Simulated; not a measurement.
# MgO2 (R-3m) in the unnamed code: a series of runs

Runs on MgO2. Level: PBEsol. Tasks: relaxation of cell and atoms.

Program: the unnamed code. These are calculated values, not measurements. Logs are shortened: lines on timing, memory, paths and dates and some standing lists are left out, and cuts for length are marked.

## Step 1: The structure

The structure is trigonal, space group R-3m (No. 166). Conventional cell: a = 3.210 Å, b = 3.210 Å, c = 10.482 Å, α = 90.00°, β = 90.00°, γ = 120.00°. Mg (site symmetry -3m) is surrounded by 6 O at 2.11 Å. O (site symmetry 3m) has 1 O at 1.49 Å as nearest neighbours.

The cell comes from a database or a generator and needn't be the stable form of this composition.

## Step 2: Relaxation of cell and atoms, PBEsol

File input.yaml:

```yaml
crystal:
  lattice:
    - [1.604761016, 0.9265092046, 3.4939788749]
    - [-1.604761016, 0.9265092046, 3.4939788749]
    - [0.0, -1.8530184092, 3.4939788749]
  atoms:
    - { symbol: Mg, position: [0.0, 0.0, 0.0] }
    - { symbol: O, position: [0.571214, 0.571214, 0.571214] }
    - { symbol: O, position: [0.428786, 0.428786, 0.428786] }
hamiltonian:
  xc: pbesol
  pseudopotentials: { kind: paw }
kpoints:
  mp_grid: { grid: [10, 10, 10] }
scf:
  occupations: { method: fermi_dirac, width: 0.05 }
output:
  forces: true
  stress: true
  eigenvalues: true
relax:
  f_tol: 0.01
  max_steps: 40
  cell: { stress_tol: 0.05 }
```

Potentials or basis: unnamed-code PAW.

Started as:

```bash
$ dft run input.yaml --threads 2 --pin off --max-ram 5632MiB --backend cpu --events-out ev --progress --plain --runs-dir out
```

Standard output:

```text
Warning: RAYON_NUM_THREADS=2 ignored (pool sized by the plan → 2); use --threads N
Engine: dft, x86_64-unknown-linux-gnu
Pseudopotentials: kind: paw
Pseudopotential: Mg, paw, valence charge 10, recommended cutoff 420 eV (normal), Mg.paw
Pseudopotential: O, paw, valence charge 6, recommended cutoff 420 eV (normal), O.paw
Functional definition: PBEsol
  exchange = pbesol_x
  correlation = pbesol_c
Crystal: 3 atoms, lattice volume = 31.170 Å³
Basis set: ecut = 420 eV, 617 PW (Γ), exchange–correlation on 54×54×54 points (8 copies of the dense FFT grid, shifted against one another)
Bands: 15, of which v1, the nominal top of the filled ones, is band 11 counted from 1 (10 counted from 0)
Symmetry: 12 space group operations
Space group: R-3m (ITA 166), of the structure as read, at distance tolerance 3.1e-5 Å
k-points: 116 of 1000
Non-local potential: Mg, projectors of the file, l = 0: 3, l = 1: 2, l = 2: 1
Non-local potential: O, projectors of the file, l = 0: 2, l = 1: 2, l = 2: 1
PAW form: soft (Blöchl's): semilocal exchange-correlation on the pseudo side does not see the compensation charge
PAW frozen core: Mg, regenerated for the run's functional, and the local potential with it (the file was generated under x = pbe(κ = 0.804, μ = 0.2195149727645171), c = pbe(β = 0.06672455060314922))
PAW frozen core: O, regenerated for the run's functional, and the local potential with it (the file was generated under x = pbe(κ = 0.804, μ = 0.2195149727645171), c = pbe(β = 0.06672455060314922))
PAW one-centre angular grid: Mg, 110 points (default); XC on 64 Gauss nodes
PAW one-centre angular grid: O, 110 points (default); XC on 64 Gauss nodes
Initial density: superposition of atomic densities (neutral atoms: chi_scale 0, normalization atom), corrected by the library's trained network
Initial wavefunctions: pseudopotential atomic-orbital guess
Functional: x = pbesol(κ = 0.804, μ = 0.12345679012345678), c = pbesol(β = 0.046)
SCF iter   1: F=—  HF=-3033.656908 eV  |F-HF|=—  |Δ(HF+E_count)|=         —  Δρ=1.34e-2  dr2=4.98e-2  ethr=1.77e-3  ⟨swp⟩=5.3  Hψ=9236  notcnv=0
preconditioner: auto → none  [insulator: Δε(μ)=2.226 eV  Ē_g=16.092 eV  σ=0.050 eV  W_gap=1.00  n_scr=14 (ndim 8)  ℏωp=24.9 eV  f_vac=0.038  D(μ)=0.00/eV (n_scr^D=0)  ε∞_Penn≈3.4]
SCF iter   2: F=—  HF=-3033.643401 eV  |F-HF|=—  |Δ(HF+E_count)|=   1.35e-2  Δρ=5.21e-3  dr2=4.56e-3  ethr=2.26e-4  ⟨swp⟩=2.0  Hψ=3730  notcnv=0
SCF iter   3: F=—  HF=-3033.642017 eV  |F-HF|=—  |Δ(HF+E_count)|=   1.38e-3  Δρ=1.36e-3  dr2=1.70e-4  ethr=2.07e-5  ⟨swp⟩=2.0  Hψ=2779  notcnv=0
SCF iter   4: F=—  HF=-3033.642135 eV  |F-HF|=—  |Δ(HF+E_count)|=   1.18e-4  Δρ=1.83e-4  dr2=3.13e-6  ethr=7.72e-7  ⟨swp⟩=2.1  Hψ=2767  notcnv=0
SCF iter   5: F=—  HF=-3033.642159 eV  |F-HF|=—  |Δ(HF+E_count)|=   2.46e-5  Δρ=1.70e-5  dr2=3.69e-8  ethr=1.42e-8  ⟨swp⟩=2.1  Hψ=2480  notcnv=0
SCF iter   6: F=-3033.642159 eV  HF=-3033.642159 eV  |F-HF|=1.13e-9  |Δ(HF+E_count)|=   1.85e-8  Δρ=4.24e-6  dr2=3.62e-9  ethr=1.68e-10  ⟨swp⟩=2.4  Hψ=6548  notcnv=0
SCF 1 converged in 6 iterations: F = -3033.642159 eV  dr2 = 3.62e-9
relax step   1: F+E_penalty+E_count = -3033.64215919 eV  Δ(F+E_penalty+E_count) = +0.000e0 eV  max|allowed force component| = 3.040e-1 eV/Å  Δτ_max = 0.0000 Å  P = -4.831 GPa  Ω = 31.170 Å³  (6 SCF iters, dr2 threshold 1.00e-7 eV, accepted)
Crystal: 3 atoms, lattice volume = 30.662 Å³
Basis set: ecut = 420 eV, 599 PW (Γ), exchange–correlation on 54×54×54 points (8 copies of the dense FFT grid, shifted against one another)
Initial density: handed on by an earlier stage of this run
Initial wavefunctions: those handed on with the density
iter 1 solved again at ethr=1.01e-5 eV; its pass at ethr=3.10e-3 eV (dr2=2.22e-3 eV) is discarded
SCF iter   1: F=—  HF=-3033.658068 eV  |F-HF|=—  |Δ(HF+E_count)|=         —  Δρ=2.81e-3  dr2=2.22e-3  ethr=1.01e-5  ⟨swp⟩=1.0  Hψ=10602  notcnv=0
preconditioner: auto → none  [insulator: Δε(μ)=2.390 eV  Ē_g=16.344 eV  σ=0.050 eV  W_gap=1.00  n_scr=14 (ndim 8)  ℏωp=25.1 eV  f_vac=0.033  D(μ)=0.00/eV (n_scr^D=0)  ε∞_Penn≈3.4]
SCF iter   2: F=—  HF=-3033.657192 eV  |F-HF|=—  |Δ(HF+E_count)|=   8.77e-4  Δρ=7.40e-4  dr2=1.18e-4  ethr=1.01e-5  ⟨swp⟩=2.0  Hψ=2320  notcnv=0
SCF iter   3: F=—  HF=-3033.657202 eV  |F-HF|=—  |Δ(HF+E_count)|=   1.01e-5  Δρ=2.55e-4  dr2=1.02e-5  ethr=5.35e-7  ⟨swp⟩=2.9  Hψ=2747  notcnv=0
[... 39 lines left out ...]
SCF iter   6: F=-3033.660270 eV  HF=-3033.660270 eV  |F-HF|=9.09e-13  |Δ(HF+E_count)|=  1.61e-10  Δρ=5.14e-8  dr2=2.70e-13  ethr=1.00e-12  ⟨swp⟩=5.9  Hψ=7162  notcnv=0
SCF 6 converged in 6 iterations: F = -3033.660270 eV  dr2 = 2.70e-13
relax step   6: F+E_penalty+E_count = -3033.66027039 eV  Δ(F+E_penalty+E_count) = +4.905e-3 eV  max|allowed force component| = 8.843e-4 eV/Å  Δτ_max = 0.0000 Å  P = -0.297 GPa  Ω = 30.101 Å³  stress off target by 4.87e-1 GPa  SCF on the basis re-selected at this cell (its energy is not comparable with the rows above)  (6 SCF iters)
basis re-selected at this cell: Δ(F+E_penalty+E_count) = +4.905e-3 eV, ΔP = -0.295 GPa vs the last step (what re-selecting the basis moved, of the pressure what is left beyond the Pulay correction that the steps carried, after the strain that the cell walked since its last selection, with what the two solves' SCF thresholds leave and, on support functions, any second-order correction that the steps lacked; it is no measure of the basis error at this ecutwfc). This SCF's stress stands 4.87e-1 GPa from its target on what of the cell is left free (relax.cell.stress_tol is 5.00e-2 GPa) and its largest allowed force component is 8.84e-4 eV/Å (relax.f_tol is 1.00e-2 eV/Å): not within both, so this SCF does not close the relaxation
Crystal: 3 atoms, lattice volume = 30.044 Å³
iter 1 solved again at ethr=1.73e-7 eV; its pass at ethr=3.10e-3 eV (dr2=3.80e-5 eV) is discarded
SCF iter   1: F=—  HF=-3033.660611 eV  |F-HF|=—  |Δ(HF+E_count)|=         —  Δρ=4.51e-4  dr2=3.62e-5  ethr=1.73e-7  ⟨swp⟩=2.4  Hψ=10070  notcnv=0
preconditioner: auto → none  [insulator: Δε(μ)=2.478 eV  Ē_g=16.561 eV  σ=0.050 eV  W_gap=1.00  n_scr=8 (ndim 8)  ℏωp=25.3 eV  f_vac=0.035  D(μ)=0.00/eV (n_scr^D=0)  ε∞_Penn≈3.3]
SCF iter   2: F=—  HF=-3033.660614 eV  |F-HF|=—  |Δ(HF+E_count)|=   2.41e-6  Δρ=1.42e-4  dr2=2.18e-6  ethr=1.65e-7  ⟨swp⟩=2.0  Hψ=2320  notcnv=0
SCF iter   3: F=-3033.660614 eV  HF=-3033.660614 eV  |F-HF|=7.66e-9  |Δ(HF+E_count)|=   4.28e-8  Δρ=5.29e-5  dr2=2.61e-7  ethr=1.36e-9  ⟨swp⟩=5.3  Hψ=7627  notcnv=0
SCF 7 converged in 3 iterations: F = -3033.660614 eV  dr2 = 2.61e-7
relax step   7: F+E_penalty+E_count = -3033.66061369 eV  Δ(F+E_penalty+E_count) = -3.433e-4 eV  max|allowed force component| = 4.409e-4 eV/Å  Δτ_max = 0.0005 Å  P = -0.007 GPa  Ω = 30.044 Å³  energy of the carried Pulay correction = +2.766e-4 eV  (3 SCF iters, dr2 threshold 3.00e-7 eV, accepted)
iter 1 solved again at ethr=2.67e-8 eV; its pass at ethr=3.10e-3 eV (dr2=5.87e-6 eV) is discarded
SCF iter   1: F=—  HF=-3033.660327 eV  |F-HF|=—  |Δ(HF+E_count)|=         —  Δρ=5.91e-5  dr2=3.10e-7  ethr=2.67e-8  ⟨swp⟩=4.0  Hψ=14304  notcnv=0
preconditioner: auto → none  [insulator: Δε(μ)=2.476 eV  Ē_g=16.561 eV  σ=0.050 eV  W_gap=1.00  n_scr=8 (ndim 8)  ℏωp=25.3 eV  f_vac=0.035  D(μ)=0.00/eV (n_scr^D=0)  ε∞_Penn≈3.3]
SCF iter   2: F=—  HF=-3033.660343 eV  |F-HF|=—  |Δ(HF+E_count)|=   1.61e-5  Δρ=2.63e-5  dr2=7.50e-8  ethr=1.41e-9  ⟨swp⟩=2.1  Hψ=2376  notcnv=0
SCF iter   3: F=—  HF=-3033.660343 eV  |F-HF|=—  |Δ(HF+E_count)|=   1.64e-8  Δρ=1.18e-5  dr2=1.17e-8  ethr=3.41e-10  ⟨swp⟩=2.1  Hψ=2245  notcnv=0
SCF iter   4: F=-3033.660343 eV  HF=-3033.660343 eV  |F-HF|=4.64e-11  |Δ(HF+E_count)|=   4.22e-9  Δρ=4.66e-7  dr2=2.52e-11  ethr=1.00e-12  ⟨swp⟩=5.8  Hψ=9255  notcnv=0
SCF 8 converged in 4 iterations: F = -3033.660343 eV  dr2 = 2.52e-11
relax step   8: F+E_penalty+E_count = -3033.66034301 eV  Δ(F+E_penalty+E_count) = +2.707e-4 eV  max|allowed force component| = 1.180e-4 eV/Å  Δτ_max = 0.0000 Å  P = -0.015 GPa  Ω = 30.044 Å³  stress off target by 1.86e-2 GPa  SCF on the basis re-selected at this cell (its energy is not comparable with the rows above)  (4 SCF iters)
basis re-selected at this cell: Δ(F+E_penalty+E_count) = +2.707e-4 eV, ΔP = -0.009 GPa vs the last step (what re-selecting the basis moved, of the pressure what is left beyond the Pulay correction that the steps carried, after the strain that the cell walked since its last selection, with what the two solves' SCF thresholds leave and, on support functions, any second-order correction that the steps lacked; it is no measure of the basis error at this ecutwfc). This SCF's stress stands 1.86e-2 GPa from its target on what of the cell is left free (relax.cell.stress_tol is 5.00e-2 GPa) and its largest allowed force component is 1.18e-4 eV/Å (relax.f_tol is 1.00e-2 eV/Å): within both
SCF converged after 4 iterations
Free energy (F): -3033.660343 eV
Harris-Foulkes:  -3033.660343 eV  (|F-HF|=4.64e-11)
Internal energy: -3033.660343 eV  (E = F + TS)
E sigma→0 (E₀):  -3033.660343 eV
Fermi energy:    8.104858 eV
--- Per-component energies (eV) ---
  E_band       = -345.911178
  E_kinetic    = 426.441094
  E_local      = -2115.403571  (includes V_loc(G=0)·N_el)
  E_nonlocal   = 192.855604
  E_hartree    = 735.633948
  E_xc         = -174.797173
  E_vxc        = -224.724126  (∫ρ·V_xc dr)
  E_paw        = -584.830849  (= ΣΔE_a)
  E_vpaw       = -96.353006  (= ΣTr[D̂ρ^β])
  E_aug_tail   = 0.004893  (compensation charges beyond the density's cutoff)
  E_ewald      = -1513.693727
  E_core_change = 0.129438  (= ΣΔE_core)
  E_smearing   = -0.000000  (= −TS)
  E_closure    = -0.000000  (closes the sum)
  Σ components = -3033.660343   (vs F -3033.660343, Δ=0.00e0)
--- Forces (eV/Å), atoms counted from 1 ---
  atom   1  Mg    -0.00000000     0.00000000    -0.00000000
  atom   2  O     -0.00000000    -0.00000000     0.00011796
  atom   3  O      0.00000000     0.00000000    -0.00011796
  max |Σ_I F_I| component: 9.25e-18 eV/Å
--- Stress (GPa, compression-positive) ---
       -0.013464       0.000000       0.000000
        0.000000      -0.013464       0.000000
        0.000000      -0.000000      -0.018617
  P = ⅓ Tr σ = -0.0152 GPa (-0.152 kbar)
--- Band table (eV; the first three rows and the last of 116) ---
  k-point 0: bands = ["-66.2504", "-33.2131", "-33.1830", "-33.1830", "-14.8465", "-7.6863", "-1.2148", "3.2835", "3.2835", "5.9498", "5.9498", "11.3989", "11.8599", "19.0519", "20.7741"]
  k-point 1: bands = ["-66.2502", "-33.2126", "-33.1870", "-33.1839", "-14.7969", "-7.7187", "-1.1369", "2.9914", "3.2473", "5.8728", "5.9041", "11.6138", "12.0366", "19.0726", "20.6486"]
  k-point 2: bands = ["-66.2495", "-33.2113", "-33.1973", "-33.1860", "-14.6638", "-7.8031", "-0.9288", "2.2887", "3.1530", "5.7187", "5.7861", "11.6543", "12.9155", "19.0117", "19.3784"]
  k-point 115: bands = ["-66.2503", "-33.2182", "-33.1831", "-33.1831", "-14.3250", "-9.4556", "1.6812", "2.7473", "2.7473", "6.8005", "6.8005", "9.2769", "11.6667", "16.4228", "21.0980"]
--- Relaxed structure (6 steps of the walk, 6 accepted, 2 SCFs on fresh bases) ---
  F+E_penalty+E_count = -3033.66034301 eV   max|allowed force component| = 1.180e-4 eV/Å   (the final SCF, on the basis selected at the relaxed cell)
  cell:  # Å, volume = 30.0435 Å³
    - [1.583820650438847, 0.9144192788789564, 3.457386815490246]
    - [-1.583820650438847, 0.9144192788789564, 3.457386815490246]
    - [-8.536891558073335e-34, -1.8288385577579125, 3.457386815490246]
  atoms:
    - { symbol: Mg, position: [1.7239215285379926e-21, 1.723921528537979e-21, 1.7239215285381675e-21] }
    - { symbol: O, position: [0.5708564508380245, 0.5708564508380245, 0.5708564508380245] }
    - { symbol: O, position: [0.4291435491619753, 0.4291435491619753, 0.4291435491619753] }
```

It took 40 s on 2 threads of AMD EPYC (Zen 3), shared host; peak memory 0.37 GiB.

Results:

```yaml
Free_energy: -3033.6603 eV
Relaxed_volume: 10.01 Å³/atom
Relaxed_cell: a = 3.911 Å, b = 3.911 Å, c = 3.911 Å, α = 47.77°, β = 47.77°, γ = 47.77°
Space_group_after_relaxing_to_0.05_Å: R-3m (No. 166)
Energy_gained_by_relaxing: 6.1 meV/atom
Ionic_steps: 8
Pressure_after_relaxing: 0.0 GPa
Band_gap_on_the_k_mesh: 2.48 eV, direct
```

Step by step:
| step | energy change (eV) | largest force (eV/Å) | volume (Å³) |
| --- | --- | --- | --- |
| 1 | 0.0000 | 0.3040 | 31.17 |
| 2 | -0.0150 | 0.1630 | 30.66 |
| 3 | -0.0232 | 0.0127 | 30.05 |
| 4 | -0.0230 | 0.0020 | 30.10 |
| 5 | -0.0230 | 0.0005 | 30.10 |
| 6 | -0.0181 | 0.0009 | 30.10 |
| 7 | -0.0185 | 0.0004 | 30.04 |
| 8 | -0.0182 | 0.0001 | 30.04 |

Final structure:
```yaml
crystal:
  lattice:
    - [1.58382, 0.91442, 3.45739]
    - [-1.58382, 0.91442, 3.45739]
    - [0.00000, -1.82884, 3.45739]
  atoms:
    - { symbol: Mg, position: [0.00000, 0.00000, 0.00000] }
    - { symbol: O, position: [0.57086, 0.57086, 0.57086] }
    - { symbol: O, position: [0.42914, 0.42914, 0.42914] }
```

Levels at points of the mesh, in eV from the valence-band top:
```csv
k point,band 9,band 10,band 11,band 12,band 13,band 14
"(0.00, 0.00, 0.00)",-3.52,-0.85,-0.85,4.60,5.06,12.25
"(0.00, 0.00, -0.50)",-3.88,-1.31,-1.19,4.37,8.60,10.40
"(0.00, -0.50, -0.50)",-4.56,-2.26,-0.15,3.72,7.74,11.11
"(-0.50, -0.50, -0.50)",-4.05,0.00,0.00,2.48,4.87,9.62
```

Caveat: the plane-wave basis is chosen anew once the cell has moved, so the energies of steps on either side of that aren't comparable; the pressure holds a Pulay correction of +0.9 GPa for the finite cutoff; the PAW data sets come from PBE, with cores solved anew for the run's functional, which leaves a small shift of forces and pressure. Expect the measured gap to be larger: semilocal functionals such as PBEsol lack the derivative discontinuity.

## Step 3: Relaxation of cell and atoms, PBEsol

input.yaml: that of step 2 with these lines changed.

```diff
@@ -11,3 +11,3 @@
   xc: pbesol
-  pseudopotentials: { kind: paw }
+  pseudopotentials: { kind: paw, source: jth, xc_functional: pbe }
 kpoints:
@@ -20,2 +20,6 @@
   eigenvalues: true
+  write_density: true
+  write_potential: true
+  elf: true
+  volumetric_format: npy
 relax:
```

Potentials or basis: JTH PAW.

Started as:

```bash
$ dft run input.yaml --threads 2 --pin off --max-ram 5632MiB --backend cpu --events-out ev --progress --plain --runs-dir out
```

Standard output:

```text
Warning: the checks of this Mg dataset prove no rule for summing its radial tables, as where they were carried onto another mesh than they were made on, and Gregory's rule is taken, under which a leading mesh point left out moves its sums only by what lay on the interval it spanned. That does not make them correct, and they differ from Quantum ESPRESSO's on this file; a re-export a fraction of a mesh step off can move them. hamiltonian.pseudopotentials.radial_quadrature: simpson_from_first_knot sums it by `pw.x`'s rule; on a PAW file no value gives `pw.x`'s numbers. What more to know: hamiltonian.pseudopotentials.radial_quadrature, in the input reference
Warning: the checks of this O dataset prove no rule for summing its radial tables, as where they were carried onto another mesh than they were made on, and Gregory's rule is taken, under which a leading mesh point left out moves its sums only by what lay on the interval it spanned. That does not make them correct, and they differ from Quantum ESPRESSO's on this file; a re-export a fraction of a mesh step off can move them. hamiltonian.pseudopotentials.radial_quadrature: simpson_from_first_knot sums it by `pw.x`'s rule; on a PAW file no value gives `pw.x`'s numbers. What more to know: hamiltonian.pseudopotentials.radial_quadrature, in the input reference
Warning: RAYON_NUM_THREADS=2 ignored (pool sized by the plan → 2); use --threads N
[... 2 set-up lines as earlier in the session ...]
Pseudopotential: Mg, paw, valence charge 10, recommended cutoff 900 eV (normal), Mg.paw
Pseudopotential: O, paw, valence charge 6, recommended cutoff 1380 eV (normal), O.paw
[... 1 set-up line as earlier in the session ...]
[... 108 lines left out ...]
  k-point 115: bands = ["-65.6589", "-32.6281", "-32.5910", "-32.5910", "-13.8421", "-8.9002", "2.2107", "3.2606", "3.2606", "7.3313", "7.3313", "9.8119", "12.1795", "16.9682", "21.6241"]
--- Relaxed structure (4 steps of the walk, 4 accepted, 1 SCFs on fresh bases) ---
  F+E_penalty+E_count = -3033.71922360 eV   max|allowed force component| = 1.146e-3 eV/Å   (the final SCF, on the basis selected at the relaxed cell)
  cell:  # Å, volume = 30.0307 Å³
    - [1.58337152623385, 0.9141599768983019, 3.457871349081072]
    - [-1.58337152623385, 0.9141599768983019, 3.457871349081072]
    - [-2.7484625869440953e-34, -1.8283199537966035, 3.457871349081072]
  atoms:
    - { symbol: Mg, position: [8.619607642689807e-22, 8.619607642689641e-22, 8.619607642691225e-22] }
    - { symbol: O, position: [0.5707293073812316, 0.5707293073812316, 0.5707293073812315] }
    - { symbol: O, position: [0.4292706926187684, 0.4292706926187684, 0.4292706926187683] }
```

rho_z.tsv:

```text
# z_ang	rho[e/angstrom^3]
# format = dft-planar-average/11
# lattice	1.583371526	0.914159977	3.457871349
# lattice	-1.583371526	0.914159977	3.457871349
# lattice	-0.000000000	-1.828319954	3.457871349
# sites	3
# site	12	0.000000000	-0.000000000	0.000000000
# site	8	0.000000000	0.000000000	5.920525560
# site	8	-0.000000000	0.000000000	4.453088487
0.000000	9.920671e-1
0.081489	9.809183e-1
0.162978	9.483025e-1
0.244467	8.966513e-1
0.325956	8.298571e-1
0.407445	7.530430e-1
[... 40 lines left out ...]
3.748496	9.483025e-1
3.829985	9.809183e-1
```

Wall time 83 s (2 threads of AMD EPYC (Zen 3), shared host); peak memory 0.64 GiB.

What came out:

- Free energy: -3033.7192 eV
- Relaxed volume: 10.01 Å³/atom
- Relaxed cell: a = 3.911 Å, b = 3.911 Å, c = 3.911 Å, α = 47.76°, β = 47.76°, γ = 47.76°
- Space group after relaxing (to 0.05 Å): R-3m (No. 166)
- Energy gained by relaxing: 6.4 meV/atom
- Ionic steps: 5
- Pressure after relaxing: 0.0 GPa
- Band gap on the k mesh: 2.48 eV, direct

Step by step:
| step | energy change (eV) | largest force (eV/Å) | volume (Å³) |
| --- | --- | --- | --- |
| 1 | 0.0000 | 0.3601 | 31.17 |
| 2 | -0.0133 | 0.1953 | 30.66 |
| 3 | -0.0195 | 0.0126 | 29.98 |
| 4 | -0.0195 | 0.0010 | 30.03 |
| 5 | -0.0192 | 0.0011 | 30.03 |

Final structure:
```
Mg O
1.0
     1.58337    0.91416    3.45787
    -1.58337    0.91416    3.45787
     0.00000   -1.82832    3.45787
Mg O
1 2
Cartesian
  0.0000 0.0000 0.0000
  0.0000 0.0000 5.9205
  0.0000 0.0000 4.4531
```

Caveat: the plane-wave basis is chosen anew once the cell has moved, so the energies of steps on either side of that aren't comparable.

(Part 1 of 2 ends here.)
